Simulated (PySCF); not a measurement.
# From one method to the next for FTa2⁺

Starting from one script, swap the method and compare what comes out for FTa2⁺.

The runs use PySCF 2.14.0; method and basis as typed in the scripts.

6 further runs of the same task are left out: 3 for a known fault of the program, 3 that didn't finish.

**1. The starting structure**

FTa2⁺: 3 atoms, charge 1, spin multiplicity 1.

Bond lengths: F1–Ta2 2.037 Å, F1–Ta3 2.037 Å, Ta2–Ta3 2.180 Å. Angles: Ta2–F1–Ta3 64.7°, F1–Ta2–Ta3 57.6°, F1–Ta3–Ta2 57.6°.

**2. The base run**

File input.py:

```python
from pyscf import gto, scf, mp

mol = gto.M(
    atom='F 0 0 -1.6352; Ta 1.0901 0 0.0856; Ta -1.0901 0 0.0856',
    basis='lanl2dz',
    ecp={'Ta': 'lanl2dz'},
    charge=1,
    spin=0,
    verbose=4,
)
mf = scf.RHF(mol)
mf.kernel()
mp.MP2(mf, frozen=1).kernel()
mf.dip_moment()
print('orbital energies (hartree):', mf.mo_energy[..., max(0, mol.nelec[1]-3):mol.nelec[0]+3].round(4))
```

Run with:

```
$ OMP_NUM_THREADS=1 python input.py
```

Standard output, shortened:

```text
[lines on the frontier levels of each cycle are left out]
PySCF version 2.14.0

[INPUT] verbose = 4
[INPUT] num. atoms = 3
[INPUT] num. electrons = 34
[INPUT] charge = 1
[INPUT] spin (= nelec alpha-beta = 2S) = 0
[INPUT] symmetry False subgroup None
[INPUT] Mole.unit = angstrom
[INPUT] Symbol           X                Y                Z      unit          X                Y                Z       unit  Magmom
[INPUT]  1 F      0.000000000000   0.000000000000  -1.635200000000 AA    0.000000000000   0.000000000000  -3.090080158889 Bohr   0.0
[INPUT]  2 Ta     1.090100000000   0.000000000000   0.085600000000 AA    2.059990448388   0.000000000000   0.161760556263 Bohr   0.0
[INPUT]  3 Ta    -1.090100000000   0.000000000000   0.085600000000 AA   -2.059990448388   0.000000000000   0.161760556263 Bohr   0.0

nuclear repulsion = 101.80799777415
number of shells = 19
number of NR pGTOs = 101
number of NR cGTOs = 53
basis = lanl2dz
ecp = {'Ta': 'lanl2dz'}

******** <class 'pyscf.scf.hf.RHF'> ********
method = RHF
initial guess = minao
damping factor = 0
level_shift factor = 0
DIIS = <class 'pyscf.scf.diis.CDIIS'>
diis_start_cycle = 1
diis_space = 8
diis_damp = 0
SCF conv_tol = 1e-09
SCF conv_tol_grad = None
SCF max_cycles = 50
direct_scf = True
direct_scf_tol = 1e-13
Set gradient conv threshold to 3.16228e-05
Initial guess from minao.
init E= -217.507605958487
cycle= 1 E= -208.348541746173  delta_E= 9.16  |g|= 2.14  |ddm|= 18.9
cycle= 2 E= -209.127728736651  delta_E= -0.779  |g|= 4.22  |ddm|=   19
cycle= 3 E= -213.020421034421  delta_E= -3.89  |g|= 1.04  |ddm|= 2.75
cycle= 4 E= -213.347425098697  delta_E= -0.327  |g|= 0.406  |ddm|= 1.09
cycle= 5 E= -213.422992896645  delta_E= -0.0756  |g|= 0.0981  |ddm|= 0.588
cycle= 6 E= -213.429514506209  delta_E= -0.00652  |g|= 0.0192  |ddm|= 0.222
cycle= 7 E= -213.429871258275  delta_E= -0.000357  |g|= 0.0096  |ddm|= 0.0387
cycle= 8 E= -213.430062041365  delta_E= -0.000191  |g|= 0.00427  |ddm|= 0.0368
cycle= 9 E= -213.430126924632  delta_E= -6.49e-05  |g|= 0.00181  |ddm|= 0.0267
cycle= 10 E= -213.430138892844  delta_E= -1.2e-05  |g|= 0.000815  |ddm|= 0.0117
cycle= 11 E= -213.430141741405  delta_E= -2.85e-06  |g|= 0.000324  |ddm|= 0.00644
cycle= 12 E= -213.430142142752  delta_E= -4.01e-07  |g|= 0.000125  |ddm|= 0.00247
cycle= 13 E= -213.430142192326  delta_E= -4.96e-08  |g|= 3.09e-05  |ddm|= 0.000958
cycle= 14 E= -213.430142194574  delta_E= -2.25e-09  |g|= 1.27e-05  |ddm|= 0.000171
cycle= 15 E= -213.430142194801  delta_E= -2.27e-10  |g|= 1.54e-05  |ddm|= 4.89e-05
Extra cycle  E= -213.43014219457  delta_E= 2.31e-10  |g|= 3.5e-05  |ddm|= 5.12e-05
converged SCF energy = -213.43014219457

******** <class 'pyscf.mp.mp2.RMP2'> ********
nocc = 16, nmo = 52
frozen orbitals 1
E(RMP2) = -213.992434795239  E_corr = -0.562292600668294
E(SCS-RMP2) = -213.94466761926  E_corr = -0.51452542468909
E_corr(same-spin) = -0.18487580320715
E_corr(oppo-spin) = -0.377416797461144

WARN: System has nonzero charge 1; the dipole moment is origin-dependent.
Location of origin: [0. 0. 0.]

Dipole moment(X, Y, Z, Debye):  0.00049, -0.00000,  2.18805
orbital energies (hartree): [-0.4965 -0.4795 -0.4328 -0.182  -0.137  -0.1305]
```

Run time: 1.8 s. Hardware: 1 thread of Arm Neoverse N1, shared host; peak memory 0.13 GiB.

It gives: E(SCF) = -213.430142 Eh, 15 cycles, E(MP2) − E(SCF) = -0.56229 Eh.

The dipole of an ion depends on the origin.

**3. UHF**

Variant 1 changes SCF type: RHF → UHF.

File input.py:

```python
from pyscf import gto, scf, mp

mol = gto.M(
    atom='F 0 0 -1.6352; Ta 1.0901 0 0.0856; Ta -1.0901 0 0.0856',
    basis='lanl2dz',
    ecp={'Ta': 'lanl2dz'},
    charge=1,
    spin=0,
    verbose=4,
)
mf = scf.UHF(mol)
mf.kernel()
mp.MP2(mf, frozen=1).kernel()
mf.dip_moment()
print('orbital energies (hartree):', [e[max(0, n-3):n+3].round(4) for e, n in zip(mf.mo_energy, mol.nelec)])
```

Run with:

```
$ OMP_NUM_THREADS=1 python input.py
```

Standard output:

```text
PySCF version 2.14.0

[INPUT] verbose = 4
[INPUT] num. atoms = 3
[INPUT] num. electrons = 34
[INPUT] charge = 1
[INPUT] spin (= nelec alpha-beta = 2S) = 0
[INPUT] symmetry False subgroup None
[INPUT] Mole.unit = angstrom
[INPUT] Symbol           X                Y                Z      unit          X                Y                Z       unit  Magmom
[INPUT]  1 F      0.000000000000   0.000000000000  -1.635200000000 AA    0.000000000000   0.000000000000  -3.090080158889 Bohr   0.0
[INPUT]  2 Ta     1.090100000000   0.000000000000   0.085600000000 AA    2.059990448388   0.000000000000   0.161760556263 Bohr   0.0
[INPUT]  3 Ta    -1.090100000000   0.000000000000   0.085600000000 AA   -2.059990448388   0.000000000000   0.161760556263 Bohr   0.0

nuclear repulsion = 101.80799777415
number of shells = 19
number of NR pGTOs = 101
number of NR cGTOs = 53
basis = lanl2dz
ecp = {'Ta': 'lanl2dz'}

******** <class 'pyscf.scf.uhf.UHF'> ********
method = UHF
initial guess = minao
damping factor = 0
level_shift factor = 0
DIIS = <class 'pyscf.scf.diis.CDIIS'>
diis_start_cycle = 1
diis_space = 8
diis_damp = 0
SCF conv_tol = 1e-09
SCF conv_tol_grad = None
SCF max_cycles = 50
direct_scf = True
direct_scf_tol = 1e-13
number electrons alpha = 17  beta = 17
Set gradient conv threshold to 3.16228e-05
init E= -217.429915143359
[... the frontier-level lines of each cycle are left out ...]
cycle= 1 E= -208.386221152259  delta_E= 9.04  |g|= 1.52  |ddm|=   12
cycle= 2 E= -208.522074648049  delta_E= -0.136  |g|= 3.15  |ddm|= 12.2
cycle= 3 E= -213.01559029342  delta_E= -4.49  |g|= 0.743  |ddm|= 2.06
cycle= 4 E= -213.348379561105  delta_E= -0.333  |g|= 0.287  |ddm|= 0.785
cycle= 5 E= -213.422641039781  delta_E= -0.0743  |g|= 0.0736  |ddm|= 0.407
cycle= 6 E= -213.429562460608  delta_E= -0.00692  |g|= 0.0129  |ddm|= 0.16
cycle= 7 E= -213.42989147767  delta_E= -0.000329  |g|= 0.00661  |ddm|= 0.0262
cycle= 8 E= -213.430066745008  delta_E= -0.000175  |g|= 0.00293  |ddm|= 0.0247
cycle= 9 E= -213.43012797228  delta_E= -6.12e-05  |g|= 0.00124  |ddm|= 0.0184
cycle= 10 E= -213.430139121919  delta_E= -1.11e-05  |g|= 0.000556  |ddm|= 0.008
cycle= 11 E= -213.430141755484  delta_E= -2.63e-06  |g|= 0.000223  |ddm|= 0.00435
cycle= 12 E= -213.430142138896  delta_E= -3.83e-07  |g|= 8.79e-05  |ddm|= 0.00169
cycle= 13 E= -213.430142190049  delta_E= -5.12e-08  |g|= 2.34e-05  |ddm|= 0.00069
cycle= 14 E= -213.430142192988  delta_E= -2.94e-09  |g|= 1.22e-05  |ddm|= 0.00013
cycle= 15 E= -213.430142193637  delta_E= -6.49e-10  |g|= 1.39e-05  |ddm|= 4.91e-05
Extra cycle  E= -213.430142193566  delta_E= 7.09e-11  |g|= 2.85e-05  |ddm|= 4.5e-05
converged SCF energy = -213.430142193566  <S^2> = 4.4834476e-08  2S+1 = 1.0000001

******** <class 'pyscf.mp.ump2.UMP2'> ********
nocc = (np.int64(16), np.int64(16)), nmo = (52, 52)
frozen orbitals 1
E(UMP2) = -213.99243477424  E_corr = -0.562292580673449
E(SCS-UMP2) = -213.944667603429  E_corr = -0.51452540986305
E_corr(same-spin) = -0.184875792628949
E_corr(oppo-spin) = -0.3774167880445

WARN: System has nonzero charge 1; the dipole moment is origin-dependent.
Location of origin: [0. 0. 0.]

Dipole moment(X, Y, Z, Debye):  0.00055, -0.00000,  2.18805
orbital energies (hartree): [array([-0.4965, -0.4795, -0.4328, -0.182 , -0.137 , -0.1305]), array([-0.4965, -0.4795, -0.4328, -0.182 , -0.137 , -0.1305])]
```

Wall time 2 s (1 thread of Arm Neoverse N1, shared host); peak memory 0.14 GiB.

Outcome: E(SCF) = -213.430142 Eh (no change), 15 cycles, E(MP2) − E(SCF) = -0.56229 Eh.

**4. MP2**

Variant 2 changes frozen orbitals: 1 → none.

Edit input.py of step 2 so:

```diff
@@ -12,3 +12,3 @@
 mf.kernel()
-mp.MP2(mf, frozen=1).kernel()
+mp.MP2(mf).kernel()
 mf.dip_moment()
```

Run with:

```
$ OMP_NUM_THREADS=1 python input.py
```

Standard output:

```text
PySCF version 2.14.0

[INPUT] verbose = 4
[INPUT] num. atoms = 3
[INPUT] num. electrons = 34
[INPUT] charge = 1
[INPUT] spin (= nelec alpha-beta = 2S) = 0
[INPUT] symmetry False subgroup None
[INPUT] Mole.unit = angstrom
[INPUT] Symbol           X                Y                Z      unit          X                Y                Z       unit  Magmom
[INPUT]  1 F      0.000000000000   0.000000000000  -1.635200000000 AA    0.000000000000   0.000000000000  -3.090080158889 Bohr   0.0
[INPUT]  2 Ta     1.090100000000   0.000000000000   0.085600000000 AA    2.059990448388   0.000000000000   0.161760556263 Bohr   0.0
[INPUT]  3 Ta    -1.090100000000   0.000000000000   0.085600000000 AA   -2.059990448388   0.000000000000   0.161760556263 Bohr   0.0

nuclear repulsion = 101.80799777415
number of shells = 19
number of NR pGTOs = 101
number of NR cGTOs = 53
basis = lanl2dz
ecp = {'Ta': 'lanl2dz'}

******** <class 'pyscf.scf.hf.RHF'> ********
method = RHF
initial guess = minao
damping factor = 0
level_shift factor = 0
DIIS = <class 'pyscf.scf.diis.CDIIS'>
diis_start_cycle = 1
diis_space = 8
diis_damp = 0
SCF conv_tol = 1e-09
SCF conv_tol_grad = None
SCF max_cycles = 50
direct_scf = True
direct_scf_tol = 1e-13
Set gradient conv threshold to 3.16228e-05
Initial guess from minao.
init E= -217.507605958487
  HOMO = 0.0670500138058492  LUMO = 0.0867557743561976  gap/eV = 0.53622
cycle= 1 E= -208.348541746173  delta_E= 9.16  |g|= 2.14  |ddm|= 18.9
  HOMO = -1.39160856672488  LUMO = -1.32687334379525  gap/eV = 1.76154
cycle= 2 E= -209.127728736651  delta_E= -0.779  |g|= 4.22  |ddm|=   19
  HOMO = -0.989746995331931  LUMO = -0.902850404576565  gap/eV = 2.36458
cycle= 3 E= -213.020421034421  delta_E= -3.89  |g|= 1.04  |ddm|= 2.75
  HOMO = -0.565517573480792  LUMO = -0.336048875944588  gap/eV = 6.24416
cycle= 4 E= -213.347425098697  delta_E= -0.327  |g|= 0.406  |ddm|= 1.09
  HOMO = -0.448410813731178  LUMO = -0.205378876923755  gap/eV = 6.61324
cycle= 5 E= -213.422992896645  delta_E= -0.0756  |g|= 0.0981  |ddm|= 0.588
  HOMO = -0.424580731640331  LUMO = -0.176278910539473  gap/eV = 6.75664
cycle= 6 E= -213.429514506209  delta_E= -0.00652  |g|= 0.0192  |ddm|= 0.222
  HOMO = -0.429290074337716  LUMO = -0.179906562062969  gap/eV = 6.78607
cycle= 7 E= -213.429871258275  delta_E= -0.000357  |g|= 0.0096  |ddm|= 0.0387
  HOMO = -0.432462821934246  LUMO = -0.182045258396126  gap/eV = 6.81421
cycle= 8 E= -213.430062041365  delta_E= -0.000191  |g|= 0.00427  |ddm|= 0.0368
  HOMO = -0.433025567938468  LUMO = -0.182224532114205  gap/eV = 6.82464
cycle= 9 E= -213.430126924632  delta_E= -6.49e-05  |g|= 0.00181  |ddm|= 0.0267
  HOMO = -0.432868884050279  LUMO = -0.182101004869264  gap/eV = 6.82374
cycle= 10 E= -213.430138892844  delta_E= -1.2e-05  |g|= 0.000815  |ddm|= 0.0117
  HOMO = -0.432862160775736  LUMO = -0.182075567378316  gap/eV = 6.82425
cycle= 11 E= -213.430141741405  delta_E= -2.85e-06  |g|= 0.000324  |ddm|= 0.00644
  HOMO = -0.432844148467778  LUMO = -0.182057715789732  gap/eV = 6.82425
cycle= 12 E= -213.430142142752  delta_E= -4.01e-07  |g|= 0.000125  |ddm|= 0.00247
  HOMO = -0.432830748992169  LUMO = -0.18204823585183  gap/eV = 6.82414
cycle= 13 E= -213.430142192326  delta_E= -4.96e-08  |g|= 3.09e-05  |ddm|= 0.000958
  HOMO = -0.432829004269284  LUMO = -0.182046605811877  gap/eV = 6.82414
cycle= 14 E= -213.430142194574  delta_E= -2.25e-09  |g|= 1.27e-05  |ddm|= 0.000171
  HOMO = -0.432830436408224  LUMO = -0.182047418447812  gap/eV = 6.82415
cycle= 15 E= -213.430142194801  delta_E= -2.27e-10  |g|= 1.54e-05  |ddm|= 4.89e-05
  HOMO = -0.432830794180196  LUMO = -0.182047670360152  gap/eV = 6.82416
Extra cycle  E= -213.43014219457  delta_E= 2.31e-10  |g|= 3.5e-05  |ddm|= 5.12e-05
converged SCF energy = -213.43014219457

******** <class 'pyscf.mp.mp2.RMP2'> ********
nocc = 17, nmo = 53
E(RMP2) = -213.993199010063  E_corr = -0.563056815492028
E(SCS-RMP2) = -213.945362002661  E_corr = -0.515219808090089
E_corr(same-spin) = -0.185132735192705
E_corr(oppo-spin) = -0.377924080299323

WARN: System has nonzero charge 1; the dipole moment is origin-dependent.
Location of origin: [0. 0. 0.]

Dipole moment(X, Y, Z, Debye):  0.00049, -0.00000,  2.18805
orbital energies (hartree): [-0.4965 -0.4795 -0.4328 -0.182  -0.137  -0.1305]
```

Run time: 1.8 s. Hardware: 1 thread of Arm Neoverse N1, shared host.

Result: E(SCF) = -213.430142 Eh (no change), 15 cycles, E(MP2) − E(SCF) = -0.56306 Eh.

[end of part 1 of 2]
